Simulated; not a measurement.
# PrAs3Au2: one candidate of a structure search, part 3 of 4

The task: take a trial cell of PrAs3Au2 to zero force and stress.

DFT PBE, scalar-relativistic, plane waves, PAW; 4f electrons in the core of a trivalent norm-conserving potential. Earlier steps stand in the parts before.

### Step 4. Final relaxation

The end of the coarse run is made exact in the group found at a tolerance of 0.06 Å and reduced to its primitive cell.

input.yaml

```yaml
crystal:
  lattice:
    - [5.2570251642, 0.0, 0.0]
    - [-2.6285125821, 4.5527173405, 0.0]
    - [0.0, 0.0, 10.2531645315]
  atoms:
    - { symbol: Pr, position: [0.0, 0.0, 0.5] }
    - { symbol: As, position: [0.0, 0.0, 0.0] }
    - { symbol: As, position: [0.0, 0.0, 0.7897289647] }
    - { symbol: As, position: [0.0, 0.0, 0.2102710353] }
    - { symbol: Au, position: [0.3333333333, 0.6666666667, 0.5] }
    - { symbol: Au, position: [0.6666666667, 0.3333333333, 0.5] }
basis:
  ecutwfc: 660
kpoints:
  mp_grid: { grid: [12, 12, 4] }
hamiltonian:
  xc: pbe
  pseudopotentials:
    kind: paw
    paw: { Pr: "pseudopotentials/pbe/nc/lanthanide_3plus/Pr.nc.paw" }
scf:
  occupations: { method: gaussian, width: 0.1 }
output:
  forces: true
  stress: true
  eigenvalues: true
  write_density: true
  write_potential: true
  elf: true
  volumetric_format: npy
relax:
  adjacent_minimum: "off"
  f_tol: 0.01
  max_steps: 80
  cell: { stress_tol: 0.05 }
```

Started as:

```console
dft run input.yaml --threads 1 --pin off --max-ram 2560MiB --backend cpu --events-out ev --progress --plain --runs-dir out
```

What it wrote:

```text
Warning: RAYON_NUM_THREADS=1 ignored (pool sized by the plan → 1); use --threads N
Pr: read from a norm-conserving record beside PAW files; such a site has no one-centre terms, and under a hybrid no exact exchange with its core (scaled_semilocal), whatever hamiltonian.pseudopotentials.frozen_core_exchange says
Engine: dft, x86_64-unknown-linux-gnu
Pseudopotentials: kind: paw
Pseudopotential: Pr, nc, valence charge 11, recommended cutoff 653.07327 eV (normal), <dir>
Pseudopotential: As, paw, valence charge 15, recommended cutoff 420 eV (normal), As.paw
Pseudopotential: Au, paw, valence charge 19, recommended cutoff 420 eV (normal), Au.paw
Functional definition: PBE
  parameter kappa = 0.804
  parameter beta = 0.06672455060314922
  exchange = pbe_x(kappa = kappa, mu = beta*pi^2/3)
  correlation = pbe_c(beta = beta)
Crystal: 6 atoms, lattice volume = 245.397 Å³
Basis set: ecut = 660 eV, 9355 PW (Γ), exchange–correlation on 90×90×180 points (8 copies of the dense FFT grid, shifted against one another)
Bands: 57, of which v1, the nominal top of the filled ones, is band 47 counted from 1 (46 counted from 0)
Symmetry: 24 space group operations
Space group: P6/mmm (ITA 191), of the structure as read, at distance tolerance 6.3e-5 Å
k-points: 57 of 576
Non-local potential: Pr, projectors of the file, l = 0: 2, l = 1: 2, l = 2: 2, l = 3: 1
Non-local potential: As, projectors of the file, l = 0: 2, l = 1: 2, l = 2: 3, l = 3: 1
Non-local potential: Au, projectors of the file, l = 0: 3, l = 1: 2, l = 2: 2, l = 3: 1
PAW form: soft (Blöchl's): semilocal exchange-correlation on the pseudo side does not see the compensation charge
PAW one-centre angular grid: As, 590 points (default); XC on 64 Gauss nodes
PAW one-centre angular grid: Au, 590 points (default); XC on 64 Gauss nodes
Initial density: superposition of atomic densities (chi_scale 0.1, normalization cell, long waves kept (reshape's long-wave potential 0.11 eV rms))
Initial wavefunctions: pseudopotential atomic-orbital guess
Functional: x = pbe(κ = 0.804, μ = 0.2195149727645171), c = pbe(β = 0.06672455060314922)
SCF iter   1: F=—  HF=-41877.551912 eV  |F-HF|=—  |Δ(HF+E_count)|=         —  Δρ=1.42e-1  dr2=1.22e2  ethr=3.10e-3  ⟨swp⟩=6.2  Hψ=11632  notcnv=0
preconditioner: auto → LDOS  [metal: Δε(μ)=0.004 eV  Ē_g=5.467 eV  σ=0.100 eV  W_gap=0.02  n_scr=48 (ndim 8)  ℏωp=15.0 eV  f_vac=0.285  D(μ)=12.29/eV (n_scr^D=110)  β→1.0]
SCF iter   2: F=—  HF=-41869.908079 eV  |F-HF|=—  |Δ(HF+E_count)|=    7.64e0  Δρ=6.04e-2  dr2=5.49e0  ethr=3.10e-3  ⟨swp⟩=4.0  Hψ=8589  notcnv=0  defer=115
preconditioner: auto → Resta (q_TF=auto, 2.325 Å⁻¹)  ε∞=4.3  [insulator: Δε(μ)=0.125 eV  Ē_g=8.785 eV  σ=0.100 eV  W_gap=0.53  n_scr=48 (ndim 8)  ℏωp=16.1 eV  f_vac=0.335  D(μ)=0.40/eV (n_scr^D=0)  ε∞_Penn≈4.3  β→0.5]
SCF iter   3: F=—  HF=-41868.014199 eV  |F-HF|=—  |Δ(HF+E_count)|=    1.89e0  Δρ=2.19e-2  dr2=1.23e0  ethr=3.10e-3  ⟨swp⟩=3.0  Hψ=7147  notcnv=0  defer=159
SCF iter   4: F=—  HF=-41867.766391 eV  |F-HF|=—  |Δ(HF+E_count)|=   2.48e-1  Δρ=6.78e-3  dr2=2.65e-1  ethr=1.31e-3  ⟨swp⟩=2.9  Hψ=6229  notcnv=0  defer=163
SCF iter   5: F=—  HF=-41867.727711 eV  |F-HF|=—  |Δ(HF+E_count)|=   3.87e-2  Δρ=4.17e-3  dr2=1.11e-1  ethr=2.82e-4  ⟨swp⟩=2.2  Hψ=4044  notcnv=0  defer=151
SCF iter   6: F=—  HF=-41867.704518 eV  |F-HF|=—  |Δ(HF+E_count)|=   2.32e-2  Δρ=1.03e-3  dr2=9.94e-3  ethr=1.18e-4  ⟨swp⟩=2.0  Hψ=4200  notcnv=0  defer=151
SCF iter   7: F=—  HF=-41867.702051 eV  |F-HF|=—  |Δ(HF+E_count)|=   2.47e-3  Δρ=3.63e-4  dr2=7.98e-4  ethr=1.06e-5  ⟨swp⟩=2.1  Hψ=5853  notcnv=0  defer=154
SCF iter   8: F=—  HF=-41867.701972 eV  |F-HF|=—  |Δ(HF+E_count)|=   7.92e-5  Δρ=1.01e-4  dr2=4.30e-5  ethr=8.49e-7  ⟨swp⟩=2.0  Hψ=5264  notcnv=0  defer=154
SCF iter   9: F=—  HF=-41867.701816 eV  |F-HF|=—  |Δ(HF+E_count)|=   1.56e-4  Δρ=5.43e-5  dr2=1.48e-5  ethr=4.57e-8  ⟨swp⟩=2.0  Hψ=5264  notcnv=0  defer=154
SCF iter  10: F=—  HF=-41867.701818 eV  |F-HF|=—  |Δ(HF+E_count)|=   1.99e-6  Δρ=2.75e-5  dr2=3.22e-6  ethr=1.58e-8  ⟨swp⟩=2.0  Hψ=4995  notcnv=0  defer=154
SCF iter  11: F=—  HF=-41867.701818 eV  |F-HF|=—  |Δ(HF+E_count)|=   5.08e-7  Δρ=5.54e-6  dr2=2.30e-7  ethr=3.43e-9  ⟨swp⟩=2.0  Hψ=4074  notcnv=0  defer=154
SCF iter  12: F=-41867.701819 eV  HF=-41867.701819 eV  |F-HF|=3.96e-8  |Δ(HF+E_count)|=   3.42e-7  Δρ=1.98e-6  dr2=2.41e-8  ethr=1.06e-10  ⟨swp⟩=17.7  Hψ=24172  notcnv=0
SCF 1 converged in 12 iterations: F = -41867.701819 eV  dr2 = 2.41e-8
relax step   1: F+E_penalty+E_count = -41867.70181862 eV  Δ(F+E_penalty+E_count) = +0.000e0 eV  max|allowed force component| = 1.586e-1 eV/Å  Δτ_max = 0.0000 Å  P = -0.009 GPa  Ω = 245.397 Å³  (12 SCF iters, dr2 threshold 1.00e-7 eV, accepted)
Crystal: 6 atoms, lattice volume = 243.749 Å³
Basis set: ecut = 660 eV, 9331 PW (Γ), exchange–correlation on 90×90×180 points (8 copies of the dense FFT grid, shifted against one another)
Initial density: handed on by an earlier stage of this run
Initial wavefunctions: those handed on with the density
iter 1 solved again at ethr=4.07e-5 eV; its pass at ethr=3.10e-3 eV (dr2=3.82e-2 eV) is discarded
SCF iter   1: F=—  HF=-41867.709711 eV  |F-HF|=—  |Δ(HF+E_count)|=         —  Δρ=1.75e-3  dr2=3.81e-2  ethr=4.07e-5  ⟨swp⟩=2.0  Hψ=14567  notcnv=0
preconditioner: auto → Resta (q_TF=auto, 2.328 Å⁻¹)  ε∞=4.4  [insulator: Δε(μ)=0.176 eV  Ē_g=8.701 eV  σ=0.100 eV  W_gap=0.74  n_scr=48 (ndim 8)  ℏωp=16.1 eV  f_vac=0.303  D(μ)=0.47/eV (n_scr^D=0)  ε∞_Penn≈4.4]
SCF iter   2: F=—  HF=-41867.703743 eV  |F-HF|=—  |Δ(HF+E_count)|=   5.97e-3  Δρ=6.82e-4  dr2=1.59e-3  ethr=4.05e-5  ⟨swp⟩=2.0  Hψ=3835  notcnv=0
preconditioner: auto → LDOS  [insulator: Δε(μ)=0.179 eV  Ē_g=8.705 eV  σ=0.100 eV  W_gap=0.76  n_scr=48 (ndim 8)  ℏωp=16.1 eV  f_vac=0.302  D(μ)=0.53/eV (n_scr^D=2)  ε∞_Penn≈4.4  β→1.0]
SCF iter   3: F=—  HF=-41867.703455 eV  |F-HF|=—  |Δ(HF+E_count)|=   2.88e-4  Δρ=3.60e-4  dr2=7.93e-4  ethr=1.69e-6  ⟨swp⟩=2.0  Hψ=5715  notcnv=0
SCF iter   4: F=—  HF=-41867.703285 eV  |F-HF|=—  |Δ(HF+E_count)|=   1.69e-4  Δρ=1.62e-4  dr2=1.23e-4  ethr=8.43e-7  ⟨swp⟩=2.0  Hψ=5413  notcnv=0
SCF iter   5: F=—  HF=-41867.703138 eV  |F-HF|=—  |Δ(HF+E_count)|=   1.48e-4  Δρ=3.61e-5  dr2=3.37e-6  ethr=1.30e-7  ⟨swp⟩=2.0  Hψ=4325  notcnv=0
SCF iter   6: F=-41867.703137 eV  HF=-41867.703137 eV  |F-HF|=1.74e-7  |Δ(HF+E_count)|=   7.41e-7  Δρ=1.31e-5  dr2=4.22e-7  ethr=6.38e-10  ⟨swp⟩=13.0  Hψ=29332  notcnv=0
SCF 2 converged in 6 iterations: F = -41867.703137 eV  dr2 = 4.22e-7
relax step   2: F+E_penalty+E_count = -41867.70313696 eV  Δ(F+E_penalty+E_count) = -1.318e-3 eV  max|allowed force component| = 1.062e-1 eV/Å  Δτ_max = 0.0271 Å  P = +0.111 GPa  Ω = 243.749 Å³  energy of the carried Pulay correction = +1.278e-5 eV  (6 SCF iters, dr2 threshold 6.00e-7 eV, accepted)
Crystal: 6 atoms, lattice volume = 244.974 Å³
Basis set: ecut = 660 eV, 9427 PW (Γ), exchange–correlation on 90×90×180 points (8 copies of the dense FFT grid, shifted against one another)
iter 1 solved again at ethr=9.24e-6 eV; its pass at ethr=3.10e-3 eV (dr2=8.69e-3 eV) is discarded
SCF iter   1: F=—  HF=-41867.707298 eV  |F-HF|=—  |Δ(HF+E_count)|=         —  Δρ=8.57e-4  dr2=8.92e-3  ethr=9.24e-6  ⟨swp⟩=2.2  Hψ=13460  notcnv=0
preconditioner: auto → Resta (q_TF=auto, 2.326 Å⁻¹)  ε∞=4.4  [insulator: Δε(μ)=0.183 eV  Ē_g=8.704 eV  σ=0.100 eV  W_gap=0.71  n_scr=48 (ndim 8)  ℏωp=16.1 eV  f_vac=0.304  D(μ)=0.42/eV (n_scr^D=0)  ε∞_Penn≈4.4]
SCF iter   2: F=—  HF=-41867.705832 eV  |F-HF|=—  |Δ(HF+E_count)|=   1.47e-3  Δρ=3.29e-4  dr2=3.97e-4  ethr=9.24e-6  ⟨swp⟩=2.0  Hψ=3817  notcnv=0
SCF iter   3: F=—  HF=-41867.705586 eV  |F-HF|=—  |Δ(HF+E_count)|=   2.45e-4  Δρ=1.65e-4  dr2=1.18e-4  ethr=4.22e-7  ⟨swp⟩=2.0  Hψ=5273  notcnv=0
SCF iter   4: F=—  HF=-41867.705556 eV  |F-HF|=—  |Δ(HF+E_count)|=   3.01e-5  Δρ=5.28e-5  dr2=1.51e-5  ethr=1.25e-7  ⟨swp⟩=2.0  Hψ=5412  notcnv=0
SCF iter   5: F=—  HF=-41867.705552 eV  |F-HF|=—  |Δ(HF+E_count)|=   3.70e-6  Δρ=1.83e-5  dr2=1.70e-6  ethr=1.61e-8  ⟨swp⟩=2.0  Hψ=5427  notcnv=0
SCF iter   6: F=-41867.705553 eV  HF=-41867.705553 eV  |F-HF|=1.95e-7  |Δ(HF+E_count)|=   5.28e-7  Δρ=9.55e-6  dr2=4.06e-7  ethr=6.38e-10  ⟨swp⟩=12.4  Hψ=24209  notcnv=0
SCF 3 converged in 6 iterations: F = -41867.705553 eV  dr2 = 4.06e-7
  Residual-converged pass: ⟨swp⟩=1.0  Hψ=3477  notcnv=0  max |occ|·‖R‖ = 7.0e-9 eV (tolerance 1.0e-8 eV)  dr2=4.06e-7  dr2_onsite=5.98e-8  max |Δocc| = 1.0e-10
relax step   3: F+E_penalty+E_count = -41867.70555312 eV  Δ(F+E_penalty+E_count) = -2.416e-3 eV  max|allowed force component| = 4.912e-3 eV/Å  Δτ_max = 0.0123 Å  P = -0.013 GPa  Ω = 244.974 Å³  energy of the carried Pulay correction = +3.268e-6 eV  (6 SCF iters, dr2 threshold 6.00e-7 eV, accepted)
Initial wavefunctions: pseudopotential atomic-orbital guess (no wavefunctions were taken with the density)
iter 1 solved again at ethr=1.68e-7 eV; its pass at ethr=3.10e-3 eV (dr2=1.58e-4 eV) is discarded
SCF iter   1: F=—  HF=-41867.702270 eV  |F-HF|=—  |Δ(HF+E_count)|=         —  Δρ=1.16e-4  dr2=9.39e-7  ethr=1.68e-7  ⟨swp⟩=3.8  Hψ=20537  notcnv=0
preconditioner: auto → Resta (q_TF=auto, 2.326 Å⁻¹)  ε∞=4.4  [insulator: Δε(μ)=0.185 eV  Ē_g=8.698 eV  σ=0.100 eV  W_gap=0.73  n_scr=48 (ndim 8)  ℏωp=16.1 eV  f_vac=0.304  D(μ)=0.42/eV (n_scr^D=0)  ε∞_Penn≈4.4]
SCF iter   2: F=—  HF=-41867.704577 eV  |F-HF|=—  |Δ(HF+E_count)|=   2.31e-3  Δρ=5.85e-5  dr2=2.78e-7  ethr=9.99e-10  ⟨swp⟩=3.7  Hψ=6968  notcnv=0
SCF iter   3: F=—  HF=-41867.705506 eV  |F-HF|=—  |Δ(HF+E_count)|=   9.29e-4  Δρ=1.22e-5  dr2=9.06e-8  ethr=2.96e-10  ⟨swp⟩=2.9  Hψ=4707  notcnv=0
SCF iter   4: F=—  HF=-41867.705543 eV  |F-HF|=—  |Δ(HF+E_count)|=   3.74e-5  Δρ=3.80e-6  dr2=1.81e-8  ethr=9.63e-11  ⟨swp⟩=2.0  Hψ=4409  notcnv=0
SCF iter   5: F=—  HF=-41867.705547 eV  |F-HF|=—  |Δ(HF+E_count)|=   3.43e-6  Δρ=1.15e-6  dr2=2.59e-9  ethr=1.93e-11  ⟨swp⟩=2.3  Hψ=5444  notcnv=0
SCF iter   6: F=—  HF=-41867.705547 eV  |F-HF|=—  |Δ(HF+E_count)|=   2.72e-7  Δρ=4.09e-7  dr2=8.54e-10  ethr=2.76e-12  ⟨swp⟩=2.4  Hψ=5451  notcnv=0
SCF iter   7: F=-41867.705547 eV  HF=-41867.705547 eV  |F-HF|=1.30e-9  |Δ(HF+E_count)|=   2.75e-8  Δρ=1.05e-7  dr2=2.18e-11  ethr=1.00e-12  ⟨swp⟩=5.6  Hψ=17803  notcnv=0
SCF 4 converged in 7 iterations: F = -41867.705547 eV  dr2 = 2.18e-11
relax step   4: F+E_penalty+E_count = -41867.70554700 eV  Δ(F+E_penalty+E_count) = +6.119e-6 eV  max|allowed force component| = 4.928e-3 eV/Å  Δτ_max = 0.0000 Å  P = -0.013 GPa  Ω = 244.974 Å³  stress off target by 1.38e-2 GPa  SCF on the basis re-selected at this cell (its energy is not comparable with the rows above)  (7 SCF iters)
basis re-selected at this cell: Δ(F+E_penalty+E_count) = +6.119e-6 eV, ΔP = -0.000 GPa vs the last step (what re-selecting the basis moved, of the pressure what is left beyond the Pulay correction that the steps carried, after the strain that the cell walked since its last selection, with what the two solves' SCF thresholds leave and, on support functions, any second-order correction that the steps lacked; it is no measure of the basis error at this ecutwfc). This SCF's stress stands 1.38e-2 GPa from its target on what of the cell is left free (relax.cell.stress_tol is 5.00e-2 GPa) and its largest allowed force component is 4.93e-3 eV/Å (relax.f_tol is 1.00e-2 eV/Å): within both
SCF converged after 7 iterations
Free energy (F): -41867.705547 eV
Harris-Foulkes:  -41867.705547 eV  (|F-HF|=1.30e-9)
Internal energy: -41867.703455 eV  (E = F + TS)
E sigma→0 (E₀):  -41867.704501 eV
Entropy (-TS):   -0.002092 eV (-0.349 meV/atom)
Fermi energy:    4.662684 eV
--- Per-component energies (eV) ---
  E_band       = -2075.825629
  E_kinetic    = 1749.587621
  E_local      = -16871.633620  (includes V_loc(G=0)·N_el)
  E_nonlocal   = -1803.056624
  E_hartree    = 7917.473723
  E_xc         = -922.522105
  E_vxc        = -955.849143  (∫ρ·V_xc dr)
  E_paw        = -24919.468647  (= ΣΔE_a)
  E_vpaw       = -29.821474  (= ΣTr[D̂ρ^β])
  E_aug_tail   = 0.000141  (compensation charges beyond the density's cutoff)
  E_ewald      = -7018.083945
  E_smearing   = -0.002092  (= −TS)
  E_closure    = -0.000000  (closes the sum)
  Σ components = -41867.705547   (vs F -41867.705547, Δ=0.00e0)
--- Forces (eV/Å), atoms counted from 1 ---
  atom   1  Pr    -0.00000000     0.00000000     0.00000000
  atom   2  As    -0.00000000    -0.00000000     0.00000000
  atom   3  As     0.00000000     0.00000000    -0.00492835
  atom   4  As     0.00000000     0.00000000     0.00492835
  atom   5  Au    -0.00000000     0.00000000     0.00000000
  atom   6  Au     0.00000000     0.00000000     0.00000000
  max |Σ_I F_I| component: 1.92e-28 eV/Å
--- Stress (GPa, compression-positive) ---
       -0.012317       0.000000       0.000000
       -0.000000      -0.012317       0.000000
        0.000000       0.000000      -0.013848
  P = ⅓ Tr σ = -0.0128 GPa (-0.128 kbar)
--- Band table (eV; the first three rows and the last of 57) ---
  k-point 0: bands = ["-100.1855", "-100.1829", "-51.7289", "-51.7289", "-51.6866", "-51.6866", "-51.4595", "-51.4521", "-32.0502", "-31.6839", "-31.5477", "-31.5477", "-31.5330", "-31.5330", "-30.8675", "-30.7935", "-30.7813", "-30.7813", "-30.7707", "-30.7707", "-30.6485", "-30.6485", "-30.6484", "-30.6484", "-14.2207", "-13.9690", "-13.9690", "-8.3672", "-6.1058", "-3.1612", "-1.0515", "0.7826", "0.7826", "1.0166", "1.0472", "1.0472", "1.2777", "1.2777", "1.6051", "1.6051", "1.7173", "1.9648", "2.5597", "2.5597", "4.2039", "4.2039", "4.7147", "4.7147", "4.9003", "6.5791", "6.5791", "6.7379", "6.8483", "7.4889", "7.4889", "8.2732", "10.6436"]
  k-point 1: bands = ["-100.1855", "-100.1829", "-51.7289", "-51.7289", "-51.6866", "-51.6866", "-51.4595", "-51.4521", "-32.0501", "-31.6842", "-31.5477", "-31.5477", "-31.5330", "-31.5330", "-30.8663", "-30.7946", "-30.7813", "-30.7813", "-30.7707", "-30.7707", "-30.6485", "-30.6485", "-30.6484", "-30.6484", "-14.2207", "-13.9690", "-13.9690", "-8.3529", "-6.1752", "-2.9637", "-1.0768", "0.5672", "0.7826", "0.7826", "1.0472", "1.0472", "1.2783", "1.2783", "1.5975", "1.5975", "1.8517", "1.9648", "2.5599", "2.5599", "4.2988", "4.2988", "4.7148", "4.7148", "5.3463", "6.1426", "6.1426", "6.7380", "7.0009", "7.9902", "7.9902", "8.4800", "9.6791"]
  k-point 2: bands = ["-100.1855", "-100.1829", "-51.7289", "-51.7289", "-51.6866", "-51.6866", "-51.4595", "-51.4521", "-32.0499", "-31.6845", "-31.5477", "-31.5477", "-31.5330", "-31.5330", "-30.8650", "-30.7957", "-30.7813", "-30.7813", "-30.7707", "-30.7707", "-30.6485", "-30.6485", "-30.6484", "-30.6484", "-14.2208", "-13.9690", "-13.9690", "-8.3382", "-6.2411", "-2.7401", "-1.1200", "0.2073", "0.7826", "0.7826", "1.0472", "1.0472", "1.2789", "1.2789", "1.5900", "1.5900", "1.9112", "1.9648", "2.5601", "2.5601", "4.4153", "4.4153", "4.7148", "4.7148", "5.7321", "5.8253", "5.8253", "6.7381", "7.6822", "8.3592", "8.3795", "8.3795", "8.7586"]
  k-point 56: bands = ["-100.1842", "-100.1842", "-51.7331", "-51.7078", "-51.7078", "-51.6825", "-51.4558", "-51.4558", "-32.0469", "-31.6845", "-31.5477", "-31.5477", "-31.5330", "-31.5330", "-30.8650", "-30.7957", "-30.7813", "-30.7813", "-30.7707", "-30.7707", "-30.6485", "-30.6485", "-30.6484", "-30.6484", "-14.2206", "-13.9844", "-13.9844", "-8.3070", "-6.2002", "-2.6861", "-0.1904", "-0.1904", "-0.0863", "0.3170", "0.9273", "1.1432", "1.1432", "1.7514", "1.7514", "1.9623", "2.0943", "2.2013", "2.2013", "2.8124", "2.8124", "4.3674", "4.3674", "4.8350", "5.2366", "5.2366", "6.5930", "7.8004", "7.8004", "8.0562", "8.0562", "8.5324", "9.9140"]
--- Relaxed structure (3 steps of the walk, 3 accepted, 1 SCFs on fresh bases) ---
  F+E_penalty+E_count = -41867.70554700 eV   max|allowed force component| = 4.928e-3 eV/Å   (the final SCF, on the basis selected at the relaxed cell)
  cell:  # Å, volume = 244.9743 Å³
    - [5.266370190815046, 0.0, 0.0]
    - [-2.633185095407523, 4.560810370978931, 0.0]
    - [0.0, 0.0, 10.19922394939472]
  atoms:
    - { symbol: Pr, position: [2.6959013309634206e-36, -1.292587591329956e-35, 0.5] }
    - { symbol: As, position: [3.530890397565893e-36, 2.2326512941153786e-35, 0.0] }
    - { symbol: As, position: [3.106220618334519e-35, 1.1750796284817782e-35, 0.7882852073258734] }
    - { symbol: As, position: [-1.9783702354768342e-35, 4.700318513927112e-36, 0.21171479267412643] }
    - { symbol: Au, position: [0.33333333333333326, 0.6666666666666666, 0.5] }
    - { symbol: Au, position: [0.6666666666666667, 0.33333333333333326, 0.5] }
```

It took 8.1 min on 1 thread of Intel Xeon at 2.70GHz, shared host; peak memory 1.3 GiB.

The steps of the relaxation:

```csv
step,E - E(step 1) (eV/cell),largest force component (eV/Å),pressure (GPa),volume (Å³)
1,0.0000,0.1586,-0.01,245.40
2,-0.0013,0.1062,0.11,243.75
3,-0.0037,0.0049,-0.01,244.97
4,-0.0037,0.0049,-0.01,244.97
```

Step 1 is the start. Step 4 repeats the geometry before it on a plane-wave basis chosen anew for that cell, so its energy need not be comparable with the rows above.

|  | before | after | change |
| --- | --- | --- | --- |
| a (Å) | 5.257 | 5.266 | +0.2 % |
| b (Å) | 5.257 | 5.266 | +0.2 % |
| c (Å) | 10.253 | 10.199 | -0.5 % |
| volume (Å³/atom) | 40.90 | 40.83 | -0.2 % |
| shortest distance (Å) | 2.156 | 2.159 | +0.2 % |
| space group (0.01 Å) | P6/mmm | P6/mmm | same |

Forces and stress were held to the start's 24 operations: a distortion of lower symmetry was not tested.

Density in a lattice plane of the grid's cell (edges 5.27 and 10.20 Å, at 0.000 of the third edge), which holds Pr and As.

Ten even steps from '0' (0.00 e/Å³) to '9' (33.91 e/Å³):
```
100000000000
000000000000
000000000000
820000000002
310000000001
000000000000
000000000000
000000000000
000000000000
000000000000
000000000000
000000000000
000000000000
000000000000
310000000001
820000000002
000000000000
000000000000
100000000000
920000000002
```
Columns run along the first of these edges and rows up along the second, over one cell in 12 and 20 even steps from the bottom left corner. Atoms in the plane (fractional): Pr at (0.00, 0.50), As at (0.00, 0.00), As at (0.00, 0.79), As at (1.00, 0.21).

ELF in the same plane.

Values, 12 rows by 6 columns:
```
0.65 0.65 0.28 0.00 0.28 0.65
0.23 0.63 0.45 0.01 0.45 0.63
0.32 0.75 0.43 0.01 0.43 0.75
0.43 0.37 0.06 0.05 0.06 0.37
0.86 0.35 0.14 0.17 0.14 0.35
0.03 0.80 0.19 0.20 0.19 0.80
0.86 0.35 0.14 0.17 0.14 0.35
0.43 0.37 0.06 0.05 0.06 0.37
0.32 0.75 0.43 0.01 0.43 0.75
0.23 0.63 0.45 0.01 0.45 0.63
0.65 0.65 0.28 0.00 0.28 0.65
0.33 0.64 0.37 0.00 0.37 0.64
```
Columns run along the first of these edges and rows up along the second, over one cell in 6 and 12 even steps from the bottom left corner. Atoms in the plane (fractional): Pr at (0.00, 0.50), As at (0.00, 0.00), As at (0.00, 0.79), As at (1.00, 0.21).

Both are smooth fields of the valence electrons: close to the nuclei they are not physical.

Maxima of ELF outside the ion cores: 0.79 beside As, off the lines to its neighbours, 1.3 Å from As.

[end of part 3 of 4]
